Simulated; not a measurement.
# CH3AgO: vertical and adiabatic energies of changing the electron count from a Python script

The task is vertical and adiabatic energies of changing the electron count, for CH3AgO. SMILES: C[O][Ag].

Program: an electronic-structure code through its Python package. Level of theory: PBE0/def2-SVP. These are calculated values, not measurements.

## 1. The system

Bond lengths: C1–O2 1.334 Å, O2–Ag3 2.027 Å, C1–H4 1.047 Å, C1–H5 1.165 Å, C1–H6 1.147 Å. Angles: C1–O2–Ag3 121.4°, O2–C1–H4 111.3°, O2–C1–H5 110.1°, O2–C1–H6 112.0°, H4–C1–H5 108.7°, H4–C1–H6 109.7°, H5–C1–H6 104.8°.

No structure file is read: the coordinates are typed or built in the script.

## 2. The code

adiabatic.py reads:

```python
import warnings

import dft as az
import numpy as np

config = {
    "basis": "def2-SVP",
    "functional": "pbe0",
    "net_charge": 1,
}


def main() -> None:
    warnings.simplefilter("ignore", az.DeckWarning)

    geometry_ang = [
        ("C", [-0.4035, 0.1773, -0.2152]),
        ("O", [0.867, -0.1951, -0.3747]),
        ("Ag", [1.9112, -1.0622, 1.1307]),
        ("H", [-1.0106, -0.6379, 0.0379]),
        ("H", [-0.8085, 0.6524, -1.1991]),
        ("H", [-0.5136, 1.0014, 0.5743]),
    ]
    molecule = az.Crystal.molecule()
    for symbol, xyz in geometry_ang:
        molecule = molecule.atom(symbol, xyz)

    model = (
        molecule.calculation()
        .basis(gaussian=config["basis"])
        .functional(config["functional"])
    )
    symbols = [site.symbol for site in molecule.cartesian_sites]
    start = np.array([site.position_ang for site in molecule.cartesian_sites], dtype=float)
    rep = model.relax(force_tolerance=0.01, max_steps=100).run(threads=1).report
    end = np.array(rep["positions_ang"])

    minimum = az.Crystal.molecule()
    for symbol, place in zip(symbols, end):
        minimum = minimum.atom(symbol, place.tolist())
    ion = (
        minimum.calculation()
        .basis(gaussian=config["basis"])
        .functional(config["functional"])
        .charge(config["net_charge"])
        .spin("collinear", total=1)
    )
    vertical = ion.run(threads=1).report
    settled = ion.relax(force_tolerance=0.01, max_steps=80).run(threads=1).report
    print(f"vertical ionisation energy   {vertical['free_energy_ev'] - rep['free_energy_ev']:.3f} eV")
    print(f"adiabatic, no zero point     {settled['free_energy_ev'] - rep['free_energy_ev']:.3f} eV")
    print(f"relaxation energy of the ion {vertical['free_energy_ev'] - settled['free_energy_ev']:.3f} eV")
    ionised = np.array(settled["positions_ang"])
    print("final positions (A) and the move of each atom")
    for symbol, xyz, old in zip(symbols, ionised, end):
        print(f"{symbol:2s} {xyz[0]:10.5f} {xyz[1]:10.5f} {xyz[2]:10.5f}   {np.linalg.norm(xyz - old):7.4f}")


if __name__ == "__main__":
    main()
```

## 3. The calls as engine input

The package turns the script's settings into the engine's input (first run):

```yaml
crystal:
  periodic: [false, false, false]
  atoms:
    - { symbol: C, position_ang: [-0.4035, 0.1773, -0.2152] }
    - { symbol: O, position_ang: [0.867, -0.1951, -0.3747] }
    - { symbol: Ag, position_ang: [1.9112, -1.0622, 1.1307] }
    - { symbol: H, position_ang: [-1.0106, -0.6379, 0.0379] }
    - { symbol: H, position_ang: [-0.8085, 0.6524, -1.1991] }
    - { symbol: H, position_ang: [-0.5136, 1.0014, 0.5743] }
basis:
  gaussian:
    orbitals: def2-SVP
hamiltonian:
  xc: pbe0
relax:
  f_tol: 0.01
  max_steps: 100
```

## 4. Launch

Command:

```
> python adiabatic.py
```

Standard output:

```text
vertical ionisation energy   8.061 eV
adiabatic, no zero point     7.743 eV
relaxation energy of the ion 0.318 eV
final positions (A) and the move of each atom
C    -0.48002    0.20532   -0.18017    0.0870
O     0.61016   -0.59499   -0.18086    0.5327
Ag    2.37993   -0.86087    1.08165    0.4711
H    -1.38282   -0.45119   -0.23259    0.4200
H    -0.53340    0.70600   -1.17800    0.2428
H    -0.55185    0.93164    0.64386    0.1019
```

Wall time 3.4 min (1 thread of Arm Neoverse V1, shared host); peak memory 0.24 GiB.

## 5. Inputs of later runs

The engine's inputs for the other runs:

Run 2, against run 1:

```diff
@@ -4,6 +4,6 @@
-    - { symbol: C, position_ang: [-0.4035, 0.1773, -0.2152] }
-    - { symbol: O, position_ang: [0.867, -0.1951, -0.3747] }
-    - { symbol: Ag, position_ang: [1.9112, -1.0622, 1.1307] }
-    - { symbol: H, position_ang: [-1.0106, -0.6379, 0.0379] }
-    - { symbol: H, position_ang: [-0.8085, 0.6524, -1.1991] }
-    - { symbol: H, position_ang: [-0.5136, 1.0014, 0.5743] }
+    - { symbol: C, position_ang: [-0.3992585444150746, 0.19726122732717147, -0.21140527878280596] }
+    - { symbol: O, position_ang: [0.9088407240279814, -0.2037291048404043, -0.38439974187029785] }
+    - { symbol: Ag, position_ang: [1.9530181787057057, -1.0559642137549974, 1.1217028610213675] }
+    - { symbol: H, position_ang: [-1.108811449865932, -0.6237178262474905, 0.034985607180674144] }
+    - { symbol: H, position_ang: [-0.765235816122194, 0.6350757892433364, -1.1655009695792888] }
+    - { symbol: H, position_ang: [-0.5465530923304867, 0.9869741282723846, 0.5585175220303511] }
@@ -15,3 +15,4 @@
-relax:
-  f_tol: 0.01
-  max_steps: 100
+magnetization:
+  spin_polarized: true
+  initial_magnetization: 1.0
+total_charge: 1.0
```

Run 3, against run 1:

```diff
@@ -4,6 +4,6 @@
-    - { symbol: C, position_ang: [-0.4035, 0.1773, -0.2152] }
-    - { symbol: O, position_ang: [0.867, -0.1951, -0.3747] }
-    - { symbol: Ag, position_ang: [1.9112, -1.0622, 1.1307] }
-    - { symbol: H, position_ang: [-1.0106, -0.6379, 0.0379] }
-    - { symbol: H, position_ang: [-0.8085, 0.6524, -1.1991] }
-    - { symbol: H, position_ang: [-0.5136, 1.0014, 0.5743] }
+    - { symbol: C, position_ang: [-0.3992585444150746, 0.19726122732717147, -0.21140527878280596] }
+    - { symbol: O, position_ang: [0.9088407240279814, -0.2037291048404043, -0.38439974187029785] }
+    - { symbol: Ag, position_ang: [1.9530181787057057, -1.0559642137549974, 1.1217028610213675] }
+    - { symbol: H, position_ang: [-1.108811449865932, -0.6237178262474905, 0.034985607180674144] }
+    - { symbol: H, position_ang: [-0.765235816122194, 0.6350757892433364, -1.1655009695792888] }
+    - { symbol: H, position_ang: [-0.5465530923304867, 0.9869741282723846, 0.5585175220303511] }
@@ -14,0 +15,4 @@
+magnetization:
+  spin_polarized: true
+  initial_magnetization: 1.0
+total_charge: 1.0
@@ -17 +21 @@
-  max_steps: 100
+  max_steps: 80
```

## 6. The engine's runs

One row for each of the 3 runs:

| run | kind of run | system | unpaired or total moment | energy (eV) | <S²> | SCF cycles in all | CPU time (s) |
| --- | --- | --- | --- | --- | --- | --- | --- |
| 1 | relaxation | CH3AgO | not set | -7124.4725 | 0.00 | 65 | 22 |
| 2 | single point | CH3AgO, charge +1 | 1 | -7116.4119 | 0.76 | 47 | 11 |
| 3 | relaxation | CH3AgO, charge +1 | 1 | -7116.7295 | 0.76 | 233 | 170 |

Totals carry meaning only in balanced differences at one level of theory.

## 7. How the relaxation of run 1 went

Relaxation path:

| step | E - E(step 1) (eV) | largest force component (eV/Å) |
| --- | --- | --- |
| 1 | 0.0000 | 3.2204 |
| 2 | -0.1844 | 1.0365 |
| 3 | -0.2040 | 0.2941 |
| 4 | -0.2057 | 0.0492 |
| 5 | -0.2058 | 0.0041 |

Step 1 is the start.

Before: Bond lengths: C1–O2 1.334 Å, O2–Ag3 2.027 Å, C1–H4 1.047 Å, C1–H5 1.165 Å, C1–H6 1.147 Å. Angles: C1–O2–Ag3 121.4°, O2–C1–H4 111.3°, O2–C1–H5 110.1°, O2–C1–H6 112.0°, H4–C1–H5 108.7°, H4–C1–H6 109.7°, H5–C1–H6 104.8°.

After: Bond lengths: C1–O2 1.379 Å, O2–Ag3 2.021 Å, C1–H4 1.113 Å, C1–H5 1.112 Å, C1–H6 1.113 Å. Angles: C1–O2–Ag3 121.3°, O2–C1–H4 114.7°, O2–C1–H5 108.6°, O2–C1–H6 114.8°, H4–C1–H5 105.7°, H4–C1–H6 106.6°, H5–C1–H6 105.7°.

## 8. How the relaxation of run 3 went

Step by step:

```
step  E - E(step 1) (eV)  largest force component (eV/Å)
   1              0.0000                          1.8629
   2             -0.2222                          0.9065
   3             -0.2699                          0.2602
   4             -0.2727                          0.1459
   5             -0.2733                          0.0243
   6             -0.2733                          0.0166
   7             -0.2733                          0.0265
   8             -0.2738                          0.0886
   9             -0.2745                          0.1085
  10             -0.2760                          0.1364
  11             -0.2786                          0.1888
  12             -0.2826                          0.2521
  13             -0.2877                          0.2934
  14             -0.2933                          0.3046
  15             -0.2615                          1.5245
  16             -0.3046                          0.1619
  17             -0.3085                          0.4829
  18             -0.3133                          0.1885
  19             -0.3154                          0.1171
  20             -0.3170                          0.1002
  21             -0.3174                          0.0314
  22             -0.3175                          0.0141
  23             -0.3175                          0.0040
```

Step 1 is the start. Step 15 was tried and not accepted.

Before: Bond lengths: C1–O2 1.379 Å, O2–Ag3 2.021 Å, C1–H4 1.113 Å, C1–H5 1.112 Å, C1–H6 1.113 Å. Angles: C1–O2–Ag3 121.3°, O2–C1–H4 114.7°, O2–C1–H5 108.6°, O2–C1–H6 114.8°, H4–C1–H5 105.7°, H4–C1–H6 106.6°, H5–C1–H6 105.7°.

After: Bond lengths: C1–O2 1.352 Å, O2–Ag3 2.190 Å, C1–H4 1.117 Å, C1–H5 1.118 Å, C1–H6 1.101 Å. Angles: C1–O2–Ag3 136.3°, O2–C1–H4 107.7°, O2–C1–H5 107.6°, O2–C1–H6 116.3°, H4–C1–H5 100.5°, H4–C1–H6 111.7°, H5–C1–H6 111.7°.

## 9. Summary of results

| quantity | value |
| --- | --- |
| vertical ionisation energy | 8.061 eV |
| adiabatic ionisation energy, no zero point | 7.743 eV |
| runs compared | 3 |

**Reading.** The ionisation energy is a difference of two total energies at the neutral geometry; letting the ion relax lowers it by 0.32 eV. In CPU time, run 3 cost about 15 times as much as run 2. Run 1: The relaxation took 4 moves; the largest shift is 0.099 Å, of atom 4 (H). Run 3: After 21 moves the largest shift is 0.533 Å, of atom 2 (O). The energies are electronic: no zero-point or thermal terms, and the basis set is short of its limit. The product may relax into another structure. The relaxation finds the nearest minimum, so the adiabatic value is an upper bound. def2 sets replace the cores of elements past krypton by effective core potentials.
